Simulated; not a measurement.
**C2H5BCl2O: relaxing the atoms and harmonic vibrations**

The task, for C2H5BCl2O: 3 runs in a chain (relaxing the atoms and harmonic vibrations).

Method: DFT PBE+D3(BJ), Gaussian basis def2-SVP, and further levels as typed in the inputs.

### Step 1. The starting structure

Bond lengths: C1–C2 1.521 Å, C2–O3 1.410 Å, O3–B4 1.473 Å, B4–Cl5 1.844 Å, B4–Cl6 1.844 Å, C1–H7 1.111 Å, C1–H8 1.111 Å, C1–H9 1.111 Å, C2–H10 1.116 Å, C2–H11 1.116 Å. Angles (14 of 16 angles, heavy atoms first): C1–C2–O3 109.0°, C2–O3–B4 108.8°, O3–B4–Cl5 120.0°, O3–B4–Cl6 120.0°, Cl5–B4–Cl6 119.8°, C1–C2–H10 107.8°, C1–C2–H11 107.8°, O3–C2–H10 111.2°, O3–C2–H11 111.2°, C2–C1–H7 110.0°, C2–C1–H8 110.0°, C2–C1–H9 109.8°, H10–C2–H11 109.6°, H7–C1–H8 109.2°.

Coordinates:

```xyz
11

C    -1.6997   -0.1051    0.1488
C    -0.2350   -0.2560   -0.2340
O     0.5396    0.6117    0.5625
B     1.9558    0.4611    0.1874
Cl    2.6923    1.5616   -1.0958
Cl    3.0258   -0.7406    1.0881
H    -2.0308    0.9417   -0.0196
H    -1.8416   -0.3645    1.2195
H    -2.3224   -0.7838   -0.4716
H     0.0534   -1.3214   -0.0682
H    -0.1373   -0.0049   -1.3171
```

### Step 2. Relaxing the atoms: C2H5BCl2O

input.yaml reads:

```yaml
relax:
  f_tol: 0.01
  max_steps: 200
crystal:
  periodic: [false, false, false]
  atoms:
    - { symbol: C, position_ang: [-1.699704, -0.105077, 0.148793] }
    - { symbol: C, position_ang: [-0.235044, -0.256002, -0.233972] }
    - { symbol: O, position_ang: [0.539616, 0.611723, 0.562455] }
    - { symbol: B, position_ang: [1.955754, 0.461126, 0.187438] }
    - { symbol: Cl, position_ang: [2.69233, 1.561626, -1.095794] }
    - { symbol: Cl, position_ang: [3.025841, -0.740559, 1.088102] }
    - { symbol: H, position_ang: [-2.030793, 0.941728, -0.019627] }
    - { symbol: H, position_ang: [-1.841571, -0.364481, 1.219478] }
    - { symbol: H, position_ang: [-2.322444, -0.783798, -0.471585] }
    - { symbol: H, position_ang: [0.053364, -1.321401, -0.068206] }
    - { symbol: H, position_ang: [-0.137349, -0.004885, -1.317082] }
basis:
  gaussian: { orbitals: def2-SVP }
hamiltonian:
  xc: pbe
  dispersion: d3bj
```

On the command line:

```bash
$ dft run input.yaml --threads 2 --pin off --max-ram 6144MiB --backend cpu --events-out ev --progress --plain --runs-dir out
```

Standard output (excerpt; [...] marks lines left out):

```text
Warning: RAYON_NUM_THREADS=2 ignored (pool sized by the plan → 2); use --threads N
[...]
Functional definition: PBE
[...]
1293 factors; their error is unknown
[...]
mean field -29899.14376278 eV, -1098.7732669145 hartree, gradient 6.3e-5 eV, S^2 0.000000; 0 other end points of the search recorded, 0 dependent functions left out
[...]
reference -29899.14379680 eV, -1098.7732681649 hartree; 32, 32 occupied and 85, 85 virtual orbitals, 1293 factors
relax step   1: F+E_penalty+E_count = -29899.39120105 eV  Δ(F+E_penalty+E_count) = +0.000e0 eV  max|allowed force component| = 4.090e0 eV/Å  Δτ_max = 0.0000 Å  (28 SCF iters, accepted)
[...]
relax step  11: F+E_penalty+E_count = -29899.88662146 eV  Δ(F+E_penalty+E_count) = -3.261e-3 eV  max|allowed force component| = 1.088e-1 eV/Å  Δτ_max = 0.0534 Å  (30 SCF iters, accepted)
[...]
relax step  21: F+E_penalty+E_count = -29900.24833870 eV  Δ(F+E_penalty+E_count) = +8.933e-3 eV  max|allowed force component| = 3.933e-1 eV/Å  Δτ_max = 0.0472 Å  (30 SCF iters, rejected (line search))
[...]
relax step  31: F+E_penalty+E_count = -29900.26610707 eV  Δ(F+E_penalty+E_count) = -1.027e-3 eV  max|allowed force component| = 1.634e-1 eV/Å  Δτ_max = 0.0775 Å  (30 SCF iters, accepted)
[...]
relax step  41: F+E_penalty+E_count = -29900.28109997 eV  Δ(F+E_penalty+E_count) = +6.757e-5 eV  max|allowed force component| = 6.934e-2 eV/Å  Δτ_max = 0.0196 Å  (31 SCF iters, rejected (line search))
[...]
relax step  43: F+E_penalty+E_count = -29900.28141975 eV  Δ(F+E_penalty+E_count) = -7.052e-5 eV  max|allowed force component| = 5.195e-3 eV/Å  Δτ_max = 0.0191 Å  (30 SCF iters, accepted)
1293 factors; their error is unknown
[...]
mean field -29900.01956259 eV, -1098.8054519639 hartree, gradient 1.7e-5 eV, S^2 0.000000; 1 other end points of the search recorded, 0 dependent functions left out
[...]
reference -29900.01959580 eV, -1098.8054531845 hartree; 32, 32 occupied and 85, 85 virtual orbitals, 1293 factors
Total energy: -29900.28145297 eV, -1098.8150762578 hartree
Atom 0 at    -1.452836     0.066422     0.134895 Å, force    -0.000386     0.000081     0.000608 eV/Å
Atom 1 at    -0.268493    -0.677722    -0.457563 Å, force    -0.000894    -0.001312     0.001161 eV/Å
Atom 2 at     0.877614    -0.591323     0.405150 Å, force    -0.003335    -0.004271    -0.001937 eV/Å
Atom 3 at     1.790789     0.392846     0.368180 Å, force     0.002181     0.005194     0.000682 eV/Å
Atom 4 at     1.721278     1.718591    -0.817610 Å, force     0.001409    -0.000469     0.001182 eV/Å
Atom 5 at     3.108272     0.357224     1.542584 Å, force     0.000158     0.000750    -0.000681 eV/Å
Atom 6 at    -1.242340     1.152615     0.198534 Å, force    -0.001799     0.001254     0.000726 eV/Å
Atom 7 at    -1.688355    -0.308592     1.150538 Å, force     0.001611     0.000884     0.000232 eV/Å
Atom 8 at    -2.348086    -0.073274    -0.503732 Å, force    -0.000045     0.000499    -0.000286 eV/Å
Atom 9 at    -0.487552    -1.759632    -0.560246 Å, force    -0.000915    -0.002633    -0.000730 eV/Å
Atom 10 at    -0.010290    -0.277156    -1.460731 Å, force     0.002015     0.000023    -0.000956 eV/Å
Dipole moment:    -0.450289    -0.126138    -0.197942 e Å
```

Run time: 3.7 min. Hardware: 2 threads of Intel Xeon at 2.50GHz (Skylake/Cascade Lake), shared host; peak memory 0.17 GiB.

Relaxation path:

```
step  E - E(step 1) (eV)  largest force component (eV/Å)
   1              0.0000                          4.0896
   2             -0.3268                          2.3303
   3             -0.3995                          1.7090
   4             -0.4671                          0.7313
   5             -0.4881                          0.2595
   6             -0.4764                          0.5633
   7             -0.4911                          0.0302
   8             -0.4912                          0.0257
   9             -0.4915                          0.0306
  10             -0.4922                          0.0427
  11             -0.4954                          0.1088
  12             -0.4996                          0.1388
  13             -0.5133                          0.2138
  14             -0.5276                          0.2696
  15             -0.5914                          0.4622
  16             -0.6331                          0.4197
  17             -0.7349                          0.2689
  18             -0.8086                          0.4007
  19             -0.8586                          0.3428
  20             -0.8661                          0.1281
  21             -0.8571                          0.3933
  22             -0.8683                          0.0765
  23             -0.8680                          0.1793
  24             -0.8693                          0.0435
  25             -0.8703                          0.0188
  26             -0.8708                          0.0496
  27             -0.8710                          0.1011
  28             -0.8715                          0.1588
  29             -0.8727                          0.1541
  30             -0.8739                          0.1304
  31             -0.8749                          0.1634
  32             -0.8760                          0.2154
  33             -0.8775                          0.3306
  34             -0.8802                          0.2493
  35             -0.8823                          0.2100
  36             -0.8654                          0.3891
  37             -0.8864                          0.1214
  38             -0.8891                          0.0510
  39             -0.8898                          0.0378
  40             -0.8900                          0.0326
  41             -0.8899                          0.0693
  42             -0.8901                          0.0120
  43             -0.8902                          0.0052
```

Step 1 is the start. Steps 6, 21, 23, 36, 41 were tried and not accepted.

Before: Bond lengths: C1–C2 1.521 Å, C2–O3 1.410 Å, O3–B4 1.473 Å, B4–Cl5 1.844 Å, B4–Cl6 1.844 Å, C1–H7 1.111 Å, C1–H8 1.111 Å, C1–H9 1.111 Å, C2–H10 1.116 Å, C2–H11 1.116 Å. Angles (14 of 16 angles, heavy atoms first): C1–C2–O3 109.0°, C2–O3–B4 108.8°, O3–B4–Cl5 120.0°, O3–B4–Cl6 120.0°, Cl5–B4–Cl6 119.8°, C1–C2–H10 107.8°, C1–C2–H11 107.8°, O3–C2–H10 111.2°, O3–C2–H11 111.2°, C2–C1–H7 110.0°, C2–C1–H8 110.0°, C2–C1–H9 109.8°, H10–C2–H11 109.6°, H7–C1–H8 109.2°.

After: Bond lengths: C1–C2 1.519 Å, C2–O3 1.437 Å, O3–B4 1.343 Å, B4–Cl5 1.780 Å, B4–Cl6 1.765 Å, C1–H7 1.108 Å, C1–H8 1.108 Å, C1–H9 1.109 Å, C2–H10 1.109 Å, C2–H11 1.111 Å. Angles (14 of 16 angles, heavy atoms first): C1–C2–O3 111.0°, C2–O3–B4 124.7°, O3–B4–Cl5 122.5°, O3–B4–Cl6 118.3°, Cl5–B4–Cl6 119.2°, C1–C2–H10 111.1°, C1–C2–H11 110.9°, O3–C2–H10 105.8°, O3–C2–H11 109.6°, C2–C1–H7 110.8°, C2–C1–H8 110.9°, C2–C1–H9 110.1°, H10–C2–H11 108.3°, H7–C1–H8 108.6°.

[end of part 1 of 2]
